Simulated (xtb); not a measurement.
**doublet [B2N2H8]+: GFN2-xTB (ddCOSMO ethanol)**

Aim: a geometry optimisation of doublet [B2N2H8]+. The job is set up through a Python script.

Program for the calculation: xtb 6.7.1.

7 further runs of the same task are left out: 1 that didn't finish, 6 set aside as unsound or not needed.

## (1) Starting point

[B2N2H8]+ has 12 atoms, charge +1, and is taken as a doublet. As SMILES of the parent species, `[BH2-]1[NH2+][BH2-][NH2+]1`. Geometry: embedded from SMILES. That shape belongs to the parent species and isn't relaxed for this state. The run starts from this shape.

Bond lengths: B1–N2 1.542 Å, N2–B3 1.542 Å, B1–N4 1.542 Å, B3–N4 1.541 Å, B1–H5 1.179 Å, B1–H6 1.173 Å, N2–H7 1.028 Å, N2–H8 1.033 Å, B3–H9 1.201 Å, B3–H10 1.176 Å, N4–H11 1.041 Å, N4–H12 1.028 Å. Some angles: B1–N2–B3 83.7°, N2–B1–N4 83.9°, N2–B3–N4 84.0°, B1–N4–B3 83.8°, B1–N2–H7 115.5°, B1–N2–H8 109.1°, B3–N2–H7 116.1°, B3–N2–H8 108.7°, N2–B1–H5 109.2°, N2–B1–H6 115.7°.

## (2) A structure relaxation at GFN2-xTB (ddCOSMO ethanol)

The input, xcontrol:

```
$opt
   engine=inertial
$end
```

The input, mol.xyz:

```xyz
12

B     -0.138397   -0.873191    0.588780
N      1.014670   -0.261762   -0.233230
B      0.173538    1.026853   -0.137821
N     -1.021767    0.061981   -0.261327
H     -0.093845   -0.455466    1.690297
H     -0.316793   -2.023241    0.438544
H      1.929470   -0.240712    0.235586
H      0.965995   -0.617822   -1.201911
H      0.162335    1.511062    0.961695
H      0.297678    1.786796   -1.026250
H     -1.076829   -0.274766   -1.245010
H     -1.896056    0.360268    0.190646
```

The input, job.py:

```python
import subprocess
from rdkit import Chem
from rdkit.Chem import AllChem

molecule = Chem.AddHs(Chem.MolFromSmiles("[BH2-]1[NH2+][BH2-][NH2+]1"))
AllChem.EmbedMolecule(molecule, randomSeed=286)
Chem.MolToXYZFile(molecule, "mol.xyz")
run = subprocess.run(["xtb", "mol.xyz", "--gfn", "2", "-o", "-I", "xcontrol", "--pop", "--cosmo", "ethanol", "--chrg", "1", "-u", "1"], capture_output=True, text=True)
print(run.stdout)
```

Started as:

```bash
python job.py
```

Log:

```text
* xtb version 6.7.1
   ID    Z sym.   atoms
    1    5 B      1, 3
    2    7 N      2, 4
    3    1 H      5-12

           -------------------------------------------------
          |                Calculation Setup                |
           -------------------------------------------------

          program call               : xtb mol.xyz --gfn 2 -o -I xcontrol --pop --cosmo ethanol --chrg 1 -u 1
          coordinate file            : mol.xyz
          omp threads                :                     1

molecular fragmentation (1/2 indicates fragments):
111112111211
# atoms in fragment 1/2:    10     2
 fragment masses (1/2) :       55.68        2.02
CMA distance (Bohr)    :   0.544
constraining FC (au)   :  0.0500

           -------------------------------------------------
          |                 G F N 2 - x T B                 |
           -------------------------------------------------

      * Hamiltonian:
        H0-scaling (s, p, d)           1.850000    2.230000    2.230000
        zeta-weighting                 0.500000
      * Dispersion:
        s8                             2.700000
        a1                             0.520000
        a2                             5.000000
        s9                             5.000000
      * Repulsion:
        kExp                           1.500000    1.000000
        rExp                           1.000000
      * Coulomb:
        alpha                          2.000000
        third order                    shell-resolved
        anisotropic                    true
        a3                             3.000000
        a5                             4.000000
        cn-shift                       1.200000
        cn-exp                         4.000000
        max-rad                        5.000000

      * Solvation model:               COSMO
        Solvent                        ethanol
        Parameter file                 internal GFN2-xTB/ALPB+COSMO
        Dielectric constant                2.5300E+01
        Reference state                gsolv [1 M gas/solution]
        Free energy shift                  0.0000E+00 Eh       0.0000E+00 kcal/mol
        Temperature                        2.9815E+02 K
        Density                            7.8930E-01 kg/L
        Solvent mass                       4.6070E+01 g/mol
        vdW Radii scaling                  1.0000E+00
        Surface tension                    1.0000E-05 Eh       1.5569E+01 dyn/cm
        Grid points                               230 per atom

          ...................................................
          :                      SETUP                      :
          :.................................................:
          :  # basis functions                  24          :
          :  # atomic orbitals                  24          :
          :  # shells                           16          :
          :  # electrons                        23          :
          :  max. iterations                   250          :
          :  Hamiltonian                  GFN2-xTB          :
          :  restarted?                      false          :
          :  GBSA solvation                   true          :
          :  PC potential                    false          :
          :  electronic temp.          300.0000000     K    :
          :  accuracy                    1.0000000          :
          :  -> integral cutoff          0.2500000E+02      :
          :  -> integral neglect         0.1000000E-07      :
          :  -> SCF convergence          0.1000000E-05 Eh   :
          :  -> wf. convergence          0.1000000E-03 e    :
          :  Broyden damping             0.4000000          :
          :  net charge                          1          :
          :  unpaired electrons                  1          :
          ...................................................

 iter      E             dE          RMSdq      gap      omega  full diag
   1    -12.0548704 -0.120549E+02  0.837E+00   10.79       0.0  T
   2    -12.1764928 -0.121622E+00  0.508E+00   10.09       1.0  T
   3    -12.1912943 -0.148015E-01  0.124E+00    9.95       1.0  T
[... 9 lines of this table left out ...]
  13    -12.1952325  0.545675E-08  0.241E-05   10.06    1196.3  T

   *** convergence criteria satisfied after 13 iterations ***

         #    Occupation            Energy/Eh            Energy/eV
      -------------------------------------------------------------
         1        2.0000           -0.6380167             -17.3613
       ...           ...                  ...                  ...
         6        2.0000           -0.5204544             -14.1623
         7        2.0000           -0.4868218             -13.2471
         8        2.0000           -0.4801409             -13.0653
[... 8 lines of this table left out ...]
        17                          0.1193029               3.2464
       ...                                ...                  ...
        24                          0.4527286              12.3194
      -------------------------------------------------------------
                  HL-Gap            0.3696328 Eh           10.0582 eV
             Fermi-level           -0.3174868 Eh           -8.6393 eV

[... 39 lines left out ...]
          :   energy convergence        0.5000000E-05 Eh    :
[... 43 lines left out ...]
 * total energy  :   -12.0653207 Eh     change    :  -0.1149182E-02 Eh
[... 33 lines left out ...]
 * total energy  :   -12.0679945 Eh     change    :  -0.1353965E-02 Eh
[... 33 lines left out ...]
 * total energy  :   -12.0705125 Eh     change    :  -0.1243040E-02 Eh
[... 33 lines left out ...]
 * total energy  :   -12.0728620 Eh     change    :  -0.1175509E-02 Eh
[... 33 lines left out ...]
 * total energy  :   -12.0757826 Eh     change    :  -0.1594977E-02 Eh
[... 33 lines left out ...]
 * total energy  :   -12.0794024 Eh     change    :  -0.1794175E-02 Eh
[... 33 lines left out ...]
 * total energy  :   -12.0818747 Eh     change    :  -0.1025788E-02 Eh
[... 33 lines left out ...]
 * total energy  :   -12.0825773 Eh     change    :  -0.3384524E-04 Eh
[... 35 lines left out ...]
 * total energy  :   -12.0826989 Eh     change    :  -0.7764508E-04 Eh
[... 37 lines left out ...]
 * total energy  :   -12.0828830 Eh     change    :  -0.9017172E-04 Eh
[... 38 lines left out ...]
 * total energy  :   -12.0829784 Eh     change    :  -0.4314030E-04 Eh
[... 37 lines left out ...]
 * total energy  :   -12.0830446 Eh     change    :  -0.3073675E-04 Eh
[... 36 lines left out ...]
 * total energy  :   -12.0831060 Eh     change    :  -0.3242286E-04 Eh
[... 35 lines left out ...]
 * total energy  :   -12.0831848 Eh     change    :  -0.4193121E-04 Eh
[... 35 lines left out ...]
 * total energy  :   -12.0832886 Eh     change    :  -0.5540732E-04 Eh
[... 35 lines left out ...]
 * total energy  :   -12.0834083 Eh     change    :  -0.5888475E-04 Eh
[... 33 lines left out ...]
 * total energy  :   -12.0834941 Eh     change    :  -0.3924939E-04 Eh
[... 35 lines left out ...]
 * total energy  :   -12.0836255 Eh     change    :  -0.7729459E-04 Eh
[... 37 lines left out ...]
 * total energy  :   -12.0837897 Eh     change    :  -0.8088695E-04 Eh
[... 36 lines left out ...]
 * total energy  :   -12.0840033 Eh     change    :  -0.1216767E-03 Eh
[... 35 lines left out ...]
 * total energy  :   -12.0842563 Eh     change    :  -0.1216144E-03 Eh
[... 36 lines left out ...]
 * total energy  :   -12.0843076 Eh     change    :  -0.2667193E-04 Eh
[... 35 lines left out ...]
 * total energy  :   -12.0843590 Eh     change    :  -0.2469315E-04 Eh
[... 35 lines left out ...]
 * total energy  :   -12.0844014 Eh     change    :  -0.2086885E-04 Eh
[... 35 lines left out ...]
 * total energy  :   -12.0844449 Eh     change    :  -0.2273782E-04 Eh
[... 35 lines left out ...]
 * total energy  :   -12.0844997 Eh     change    :  -0.2910340E-04 Eh
[... 35 lines left out ...]
 * total energy  :   -12.0845600 Eh     change    :  -0.2976068E-04 Eh
[... 37 lines left out ...]
 * total energy  :   -12.0846301 Eh     change    :  -0.3791805E-04 Eh
[... 36 lines left out ...]
 * total energy  :   -12.0847131 Eh     change    :  -0.4078191E-04 Eh
[... 37 lines left out ...]
 * total energy  :   -12.0847946 Eh     change    :  -0.4215445E-04 Eh
[... 36 lines left out ...]
 * total energy  :   -12.0848754 Eh     change    :  -0.3884234E-04 Eh
[... 33 lines left out ...]
 * total energy  :   -12.0849536 Eh     change    :  -0.3494557E-04 Eh
[... 35 lines left out ...]
 * total energy  :   -12.0850137 Eh     change    :  -0.2749011E-04 Eh
[... 37 lines left out ...]
 * total energy  :   -12.0850404 Eh     change    :  -0.4812518E-05 Eh
[... 37 lines left out ...]
 * total energy  :   -12.0850501 Eh     change    :  -0.4463921E-05 Eh
[... 23 lines left out ...]
 final structure:
[... 72 lines left out ...]
   *** convergence criteria satisfied after 3 iterations ***
[... 25 lines left out ...]
         :::::::::::::::::::::::::::::::::::::::::::::::::::::
         ::                     SUMMARY                     ::
         :::::::::::::::::::::::::::::::::::::::::::::::::::::
         :: total energy             -12.085050125861 Eh    ::
         :: w/o Gsasa/hb/shift       -12.073079358409 Eh    ::
         :: gradient norm              0.000913331771 Eh/a0 ::
         :: HOMO-LUMO gap             10.278263566464 eV    ::
         ::.................................................::
         :: SCC energy               -12.221414322357 Eh    ::
         :: -> isotropic ES            0.134170071202 Eh    ::
         :: -> anisotropic ES         -0.005959051429 Eh    ::
         :: -> anisotropic XC          0.006224993523 Eh    ::
         :: -> dispersion             -0.004554081582 Eh    ::
         :: -> Gsolv                  -0.110492860194 Eh    ::
         ::    -> Gelec               -0.098522092742 Eh    ::
         ::    -> Gsasa               -0.011970767452 Eh    ::
         ::    -> Ghb                  0.000000000000 Eh    ::
         ::    -> Gshift               0.000000000000 Eh    ::
         :: repulsion energy           0.136364196496 Eh    ::
         :: add. restraining           0.000000000000 Eh    ::
         :: total charge               1.000000000000 e     ::
         :::::::::::::::::::::::::::::::::::::::::::::::::::::

           -------------------------------------------------
          |                Property Printout                |
           -------------------------------------------------

    * Orbital Energies and Occupations

         #    Occupation            Energy/Eh            Energy/eV
      -------------------------------------------------------------
         1        2.0000           -0.6285099             -17.1026
         2        2.0000           -0.6153873             -16.7455
         3        2.0000           -0.5753036             -15.6548
[... 20 lines of this table left out ...]
        24                          0.4298555              11.6970
      -------------------------------------------------------------
                  HL-Gap            0.3777192 Eh           10.2783 eV
             Fermi-level           -0.3091511 Eh           -8.4124 eV

     #   Z          covCN         q      C6AA      α(0)
     1   5          4.150     0.198    19.412     7.099
     2   7          3.398    -0.202    25.388     7.484
     3   5          4.150     0.197    19.417     7.100
[... 8 lines of this table left out ...]
    12   1          0.860     0.221     1.003     1.569

 Mol. C6AA /au·bohr⁶  :        868.317111
 Mol. C8AA /au·bohr⁸  :      19507.774674
 Mol. α(0) /au        :         45.795028

Wiberg/Mayer (AO) data.
largest (>0.10) Wiberg bond orders for each atom

 ---------------------------------------------------------------------------
     #   Z sym  total        # sym  WBO       # sym  WBO       # sym  WBO
 ---------------------------------------------------------------------------
     1   5      3.499 --     5      0.925     2      0.815     4      0.815
                             6      0.740     3      0.127
     2   7      3.599 --     7      0.935     8      0.927     3      0.815
                             1      0.815
     3   5      3.500 --     9      0.925     2      0.815     4      0.815
                            10      0.740     1      0.127
     4   7      3.599 --    12      0.935    11      0.927     3      0.815
                             1      0.815
     5   1      0.997 --     1      0.925
     6   1      0.951 --     1      0.740
     7   1      0.951 --     2      0.935
[... 4 lines of this table left out ...]
    12   1      0.951 --     4      0.935
 ---------------------------------------------------------------------------

Topologies differ in total number of bonds
Writing topology from bond orders to xtbtopo.mol

molecular dipole:
                 x           y           z       tot (Debye)
 q only:       -0.028      -0.301      -0.802
   full:       -0.040      -0.412      -1.102       2.992
molecular quadrupole (traceless):
                xx          xy          yy          xz          yz          zz
 q only:        4.674      -0.993      -1.710       0.071      -0.497      -2.964
  q+dip:        5.655      -1.579      -4.243       0.340       1.308      -1.412
   full:        6.736      -1.699      -3.999       0.284       0.630      -2.737

           -------------------------------------------------
          |                Geometry Summary                 |
           -------------------------------------------------

      molecular mass/u    :       57.6989885
   center of mass at/Å    :       -0.0008931      -0.0082284      -0.0214284
  moments of inertia/u·Å² :        0.4210570E+02   0.5711656E+02   0.7992325E+02
rotational constants/cm⁻¹ :        0.4003646E+00   0.2951444E+00   0.2109228E+00

 * 12 selected distances

     #   Z          #   Z                                           value/Å
     1   5          2   7                                         1.5659936 (max)
     2   7          3   5                                         1.5650944
     1   5          4   7                                         1.5659257
     3   5          4   7                                         1.5659077
     1   5          5   1                                         1.1834676
     1   5          6   1                                         1.1931615
     2   7          7   1                                         1.0141491
     2   7          8   1                                         1.0136653 (min)
     3   5          9   1                                         1.1839963
     3   5         10   1                                         1.1927156
     4   7         11   1                                         1.0139100
     4   7         12   1                                         1.0139761

 * 3 distinct bonds (by element types)

   Z      Z             #   av. dist./Å        max./Å        min./Å
   1 H    5 B           4     1.1883353     1.1931615     1.1834676
   1 H    7 N           4     1.0139251     1.0141491     1.0136653
   5 B    7 N           4     1.5657303     1.5659936     1.5650944

optimized geometry written to: xtbopt.xyz

           -------------------------------------------------
          | TOTAL ENERGY              -12.085050125861 Eh   |
          | GRADIENT NORM               0.000913331771 Eh/α |
          | HOMO-LUMO GAP              10.278263566464 eV   |
           -------------------------------------------------

------------------------------------------------------------------------
------------------------------------------------------------------------
 total:
 * wall-time:     0 d,  0 h,  0 min,  4.186 sec
 *  cpu-time:     0 d,  0 h,  0 min,  4.183 sec
 * ratio c/w:     0.999 speedup
 SCF:
 * wall-time:     0 d,  0 h,  0 min,  0.124 sec
 *  cpu-time:     0 d,  0 h,  0 min,  0.124 sec
 * ratio c/w:     1.000 speedup
 ANC optimizer:
 * wall-time:     0 d,  0 h,  0 min,  4.053 sec
 *  cpu-time:     0 d,  0 h,  0 min,  4.051 sec
 * ratio c/w:     0.999 speedup
```

Wall time 4.4 s (1 thread of Arm Neoverse V1, shared host).

Step by step:

```
step  energy from the first frame kept (eV)
   0                                 0.0000
   3                                -0.0902
   6                                -0.1956
   9                                -0.2956
  12                                -0.4375
  15                                -0.5230
  18                                -0.5272
  21                                -0.5336
  24                                -0.5366
  27                                -0.5393
  30                                -0.5432
  33                                -0.5478
  36                                -0.5524
  39                                -0.5594
  42                                -0.5696
  45                                -0.5717
  48                                -0.5735
  51                                -0.5754
  54                                -0.5778
  57                                -0.5809
  60                                -0.5842
  63                                -0.5876
  66                                -0.5902
  69                                -0.5911
  70                                -0.5912
```

After the run. Bond lengths: B1–N2 1.566 Å, N2–B3 1.565 Å, B1–N4 1.566 Å, B3–N4 1.566 Å, B1–H5 1.183 Å, B1–H6 1.193 Å, N2–H7 1.014 Å, N2–H8 1.014 Å, B3–H9 1.184 Å, B3–H10 1.193 Å, N4–H11 1.014 Å, N4–H12 1.014 Å. Some angles: B1–N2–B3 78.6°, N2–B1–N4 92.4°, N2–B3–N4 92.4°, B1–N4–B3 78.6°, B1–N2–H7 118.9°, B1–N2–H8 114.9°, B3–N2–H7 118.8°, B3–N2–H8 114.7°, N2–B1–H5 115.3°, N2–B1–H6 111.3°.

## (3) Results

At GFN2-xTB (ddCOSMO ethanol):

```
                      quantity          value
       total energy at the end   -12.08505 Eh
   HOMO energy (partly filled)      -10.84 eV
                   LUMO energy       -0.57 eV
             dispersion energy  -11.96 kJ/mol
    solvent term in the energy  -290.1 kJ/mol
mean polarisability (D4 model)     45.8 bohr³
```

At the final geometry: Bond lengths: B1–N2 1.566 Å, N2–B3 1.565 Å, B1–N4 1.566 Å, B3–N4 1.566 Å, B1–H5 1.183 Å, B1–H6 1.193 Å, N2–H7 1.014 Å, N2–H8 1.014 Å, B3–H9 1.184 Å, B3–H10 1.193 Å, N4–H11 1.014 Å, N4–H12 1.014 Å. Some angles: B1–N2–B3 78.6°, N2–B1–N4 92.4°, N2–B3–N4 92.4°, B1–N4–B3 78.6°, B1–N2–H7 118.9°, B1–N2–H8 114.9°, B3–N2–H7 118.8°, B3–N2–H8 114.7°, N2–B1–H5 115.3°, N2–B1–H6 111.3°. The optimisation took 70 steps and changed the energy by -0.591 eV. Mulliken charges run from -0.20 on N4 to +0.24 on H8.
